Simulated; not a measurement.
**BClH3NO2Si: geometry optimisation from a Python script**

Wanted for BClH3NO2Si: a geometry optimisation.

Computed with the Python package of the program. Level of theory: B3LYP+D3(BJ)/def2-SVP.

### Step 1. Starting point

Bond lengths: N1–Si2 1.813 Å, Si2–O3 1.693 Å, Si2–O4 1.602 Å, Si2–B5 1.993 Å, O4–B5 1.427 Å, B5–Cl6 1.868 Å, N1–H7 1.010 Å, N1–H8 0.997 Å, O3–H9 1.018 Å. Angles: N1–Si2–O3 114.1°, N1–Si2–O4 110.9°, N1–Si2–B5 122.6°, O3–Si2–O4 107.2°, O3–Si2–B5 122.6°, O4–Si2–B5 45.2°, Si2–N1–H7 107.4°, Si2–N1–H8 105.8°, H7–N1–H8 111.5°, Si2–O3–H9 106.7°, Si2–O4–B5 82.1°, Si2–B5–O4 52.8°, Si2–B5–Cl6 140.2°, O4–B5–Cl6 148.2°.

The script holds or builds the structure itself.

### Step 2. The script

opt.py reads:

```python
from dataclasses import dataclass

import dft as az
import numpy as np
import pandas as pd


@dataclass(frozen=True)
class RunConfig:
    basis_set: str = "def2-SVP"
    xc: str = "B3LYP"
    vdw: str = "d3bj"


settings = RunConfig()


def main() -> None:
    system = (
        az.Crystal.molecule()
        .atom("N", (0.2423, -1.2276, -1.2118))
        .atom("Si", (0.0524, 0.0271, 0.0834))
        .atom("O", (0.6053, -0.4632, 1.6068))
        .atom("O", (-1.4837, 0.4501, 0.2503))
        .atom("B", (-0.9802, 1.7091, -0.1928))
        .atom("Cl", (-0.8307, 3.5483, 0.0949))
        .atom("H", (1.2155, -1.498, -1.2308))
        .atom("H", (-0.3421, -1.9879, -0.9398))
        .atom("H", (1.6096, -0.6043, 1.5228))
    )

    base = (
        system.calculation()
        .basis(gaussian=settings.basis_set)
        .functional(settings.xc, dispersion=settings.vdw)
    )
    symbols = [site.symbol for site in system.cartesian_sites]
    start = np.array([site.position_ang for site in system.cartesian_sites], dtype=float)
    def progress(event):
        if event["event"] == "relax_step":
            row = event["data"]
            print(f"step {row['step']:3d}  E = {row['lagrangian_ev']:.6f} eV  max force {row['allowed_force_max_ev_ang']:.4f} eV/A")


    report = base.relax(force_tolerance=0.02).session().plan().execute(on_event=progress).report
    end = np.array(report["positions_ang"])

    print(f"E = {report['free_energy_ev']:.6f} eV = {report['free_energy_ev'] / 27.211386246:.7f} Ha")
    print("converged:", report["converged"], " doubts:", report["published_state_doubts"] or "none")

    print("final positions (A) and the move of each atom")
    for symbol, xyz, old in zip(symbols, end, start):
        print(f"{symbol:2s} {xyz[0]:10.5f} {xyz[1]:10.5f} {xyz[2]:10.5f}   {np.linalg.norm(xyz - old):7.4f}")

    charges = report["charge_distribution"]
    table = pd.DataFrame({"atom": symbols, "mulliken": charges["mulliken_charges_e"], "lowdin": charges["lowdin_charges_e"]})
    print(table.round(3).to_string())
    print("dipole (e A):", np.round(charges["dipole_moment_e_ang"], 4) + 0.0)


if __name__ == "__main__":
    main()
```

### Step 3. What the engine is handed

The package turns the script's settings into the engine's input:

```yaml
crystal:
  periodic: [false, false, false]
  atoms:
    - { symbol: "N", position_ang: [0.2423, -1.2276, -1.2118] }
    - { symbol: Si, position_ang: [0.0524, 0.0271, 0.0834] }
    - { symbol: O, position_ang: [0.6053, -0.4632, 1.6068] }
    - { symbol: O, position_ang: [-1.4837, 0.4501, 0.2503] }
    - { symbol: B, position_ang: [-0.9802, 1.7091, -0.1928] }
    - { symbol: Cl, position_ang: [-0.8307, 3.5483, 0.0949] }
    - { symbol: H, position_ang: [1.2155, -1.498, -1.2308] }
    - { symbol: H, position_ang: [-0.3421, -1.9879, -0.9398] }
    - { symbol: H, position_ang: [1.6096, -0.6043, 1.5228] }
basis:
  gaussian:
    orbitals: def2-SVP
hamiltonian:
  xc: b3lyp
  dispersion: d3bj
relax:
  f_tol: 0.02
```

### Step 4. Launch

Started as:

```
$ python opt.py
```

Standard output:

```text
step   1  E = -26701.527112 eV  max force 4.7855 eV/A
step   2  E = -26702.591730 eV  max force 2.4206 eV/A
step   3  E = -26703.034307 eV  max force 0.8318 eV/A
step   4  E = -26703.099748 eV  max force 1.0375 eV/A
step   5  E = -26703.145474 eV  max force 0.4276 eV/A
step   6  E = -26703.165369 eV  max force 1.0431 eV/A
step   7  E = -26703.202301 eV  max force 0.6420 eV/A
step   8  E = -26703.260731 eV  max force 0.4037 eV/A
step   9  E = -26703.277846 eV  max force 0.3349 eV/A
step  10  E = -26703.288119 eV  max force 1.4125 eV/A
step  11  E = -26703.327157 eV  max force 0.7273 eV/A
step  12  E = -26703.324254 eV  max force 0.6235 eV/A
step  13  E = -26703.360112 eV  max force 0.2854 eV/A
step  14  E = -26703.363160 eV  max force 0.2293 eV/A
step  15  E = -26703.364378 eV  max force 0.0530 eV/A
step  16  E = -26703.364760 eV  max force 0.0447 eV/A
step  17  E = -26703.365007 eV  max force 0.0277 eV/A
step  18  E = -26703.365057 eV  max force 0.0140 eV/A
E = -26703.365305 eV = -981.3305748 Ha
converged: True  doubts: none
final positions (A) and the move of each atom
N     0.44929   -1.17929   -0.93608    0.3481
Si    0.15162    0.03931    0.21969    0.1690
O     0.54529   -0.55121    1.71650    0.1529
O    -1.47168    0.73980    0.35525    0.3084
B    -0.65380    1.72474   -0.06024    0.3526
Cl   -1.00418    3.39900   -0.42714    0.5700
H     0.41048   -0.98369   -1.93072    1.1843
H     0.30594   -2.16400   -0.72938    0.7037
H     1.35545   -1.07105    1.77511    0.5883
  atom  mulliken  lowdin
0    N    -0.336   0.046
1   Si     0.424   0.115
2    O    -0.362   0.069
3    O    -0.235   0.179
4    B     0.118  -0.790
5   Cl    -0.064   0.362
6    H     0.136   0.015
7    H     0.127   0.012
8    H     0.193  -0.007
dipole (e A): [ 0.518  -0.6449 -0.2999]
```

Wall time 45 s (1 thread of AMD EPYC 9R45 (Zen 5), shared host); peak memory 0.36 GiB.

Lines on the test bed's own set-up are left out of the output.

### Step 5. What the engine kept of the run

The report of the run holds:

```tsv
item	value
SCF cycles in all	155
orbitals	107
total energy (eV)	-26703.36531
```

### Step 6. How the relaxation went

The steps of the relaxation:

| step | energy from step 1 (eV) | largest force component (eV/Å) |
| --- | --- | --- |
| 1 | 0.0000 | 4.7855 |
| 2 | -1.0646 | 2.4206 |
| 3 | -1.5072 | 0.8318 |
| 4 | -1.5726 | 1.0375 |
| 5 | -1.6184 | 0.4276 |
| 6 | -1.6383 | 1.0431 |
| 7 | -1.6752 | 0.6420 |
| 8 | -1.7336 | 0.4037 |
| 9 | -1.7507 | 0.3349 |
| 10 | -1.7610 | 1.4125 |
| 11 | -1.8000 | 0.7273 |
| 12 | -1.7971 | 0.6235 |
| 13 | -1.8330 | 0.2854 |
| 14 | -1.8360 | 0.2293 |
| 15 | -1.8373 | 0.0530 |
| 16 | -1.8376 | 0.0447 |
| 17 | -1.8379 | 0.0277 |
| 18 | -1.8379 | 0.0140 |

Step 1 is the start. Step 12 was tried and not accepted.

Before: Bond lengths: N1–Si2 1.813 Å, Si2–O3 1.693 Å, Si2–O4 1.602 Å, Si2–B5 1.993 Å, O4–B5 1.427 Å, B5–Cl6 1.868 Å, N1–H7 1.010 Å, N1–H8 0.997 Å, O3–H9 1.018 Å. Angles: N1–Si2–O3 114.1°, N1–Si2–O4 110.9°, N1–Si2–B5 122.6°, O3–Si2–O4 107.2°, O3–Si2–B5 122.6°, O4–Si2–B5 45.2°, Si2–N1–H7 107.4°, Si2–N1–H8 105.8°, H7–N1–H8 111.5°, Si2–O3–H9 106.7°, Si2–O4–B5 82.1°, Si2–B5–O4 52.8°, Si2–B5–Cl6 140.2°, O4–B5–Cl6 148.2°.

After: Bond lengths: N1–Si2 1.706 Å, Si2–O3 1.657 Å, Si2–O4 1.773 Å, Si2–B5 1.889 Å, O4–B5 1.346 Å, B5–Cl6 1.749 Å, N1–H7 1.014 Å, N1–H8 1.016 Å, O3–H9 0.964 Å. Angles: N1–Si2–O3 108.4°, N1–Si2–O4 119.6°, N1–Si2–B5 127.7°, O3–Si2–O4 106.8°, O3–Si2–B5 123.6°, O4–Si2–B5 43.0°, Si2–N1–H7 121.3°, Si2–N1–H8 122.0°, H7–N1–H8 112.4°, Si2–O3–H9 116.5°, Si2–O4–B5 73.1°, Si2–B5–O4 63.9°, Si2–B5–Cl6 166.0°, O4–B5–Cl6 130.0°.

### Step 7. What came out

| quantity | value |
| --- | --- |
| total energy | -26703.3653 eV |
| dipole moment | 4.23 D |
| moves of the relaxation | 16 |
| energy gained | 1.838 eV |
| last largest force component | 0.0140 eV/Å |

What this shows: After 16 moves the largest shift is 1.184 Å, of atom 7 (H). So large a move can change the bonding: the results belong to the relaxed structure. The end point is the stationary point reached from this start; no frequency run checks that it is a minimum, and the basis set is modest. The Löwdin charges here are taken after orthogonalising the functions within each atom; they differ from plain Löwdin charges, and their signs can be unphysical. b3lyp holds the VWN-RPA fit, as in Gaussian; the form of ORCA and Turbomole is b3lyp5.
